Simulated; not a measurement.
# BeSnSb2: a single-point run

The task is a single-point run on BeSnSb2. The structure is shown as the input types it. The cell is built on a prototype (ordering on zincblende) and needn't be the phase found in nature.

Method: density functional or hybrid calculation with the settings of its input, plane waves (as first typed).

4 further runs of the same task are left out: 1 for a known fault of the program, 3 that didn't finish.

## (1) The structure to begin with

The structure is trigonal, space group R3m (No. 160). Conventional cell: a = 4.290 Å, b = 4.290 Å, c = 21.324 Å, α = 90.00°, β = 90.00°, γ = 120.00°. Be (site symmetry 3m) has 4 Sb at 2.51 to 2.53 Å as nearest neighbours. Sn (site symmetry 3m) has 4 Sb at 2.80 to 2.82 Å as nearest neighbours. Sb (site symmetry 3m) has 3 Be at 2.51 Å and 1 Sn at 2.80 Å as nearest neighbours. Sb (site symmetry 3m) is surrounded by 1 Be at 2.53 Å and 3 Sn at 2.82 Å.

As a file:

```cif
data_structure
_symmetry_space_group_name_H-M 'R3m:H'
_symmetry_Int_Tables_number 160
_cell_length_a 4.2904
_cell_length_b 4.2904
_cell_length_c 21.3244
_cell_angle_alpha 90.000
_cell_angle_beta 90.000
_cell_angle_gamma 120.000
_cell_volume 339.95
loop_
_atom_site_label
_atom_site_type_symbol
_atom_site_symmetry_multiplicity
_atom_site_Wyckoff_symbol
_atom_site_fract_x
_atom_site_fract_y
_atom_site_fract_z
_atom_site_occupancy
Be1 Be 3 a 0.66667 0.33333 0.32578 1
Sn1 Sn 3 a 0.33333 0.66667 0.17429 1
Sb1 Sb 3 a 0.33333 0.66667 0.30555 1
Sb2 Sb 3 a 0.00000 0.00000 0.11105 1
```

## (2) Running it

Contents of input.yaml:

```yaml
crystal:
  lattice:
    - [2.1452239955, 1.2385456513, 7.1081462238]
    - [-2.1452239955, 1.2385456513, 7.1081462238]
    - [0.0, -2.4770913026, 7.1081462238]
  atoms:
    - { symbol: Be, position: [1.0075511579, 0.0075511579, 0.0075511579] }
    - { symbol: Sn, position: [0.4923787342, 0.4923787342, 0.4923787342] }
    - { symbol: Sb, position: [0.3611170293, 0.3611170293, 0.3611170293] }
    - { symbol: Sb, position: [0.8889530785, 0.8889530785, 0.8889530785] }
kpoints:
  mp_grid: { grid: [4, 4, 4] }
hamiltonian:
  xc: hse06
scf:
  occupations: { method: fermi_dirac, width: 0.02 }
  n_extra_bands: 5
  max_iter: 97
output:
  forces: true
  stress: true
  eigenvalues: true
basis:
  ecutwfc: 160
```

Launch:

```sh
$ dft run input.yaml --threads 4 --pin off --max-ram 3686MiB --backend cpu --events-out ev --progress --plain --runs-dir out
```

What happens when this is run?

The run converged and reported no error, with warnings (cutoff below recommended, filled band counts differ across k points, stress exchange threshold loose). Its log warns: «basis.ecutwfc = 160 eV is below the records' recommended 420 eV ...»

The suspect setting: basis.ecutwfc is 160. The cutoff lies far under what these potentials need. The potentials' recommended cutoff is 420 eV.

To check: delete basis.ecutwfc (the default then holds).

Run times: of two timed runs behind this (inputs of 4 atoms), the shorter took 20 s of wall time and the longer 73 s, on 4 threads of Arm Neoverse N1. Among them: HSE06 single point, 73 s. The hosts were shared, and the program was a development build.
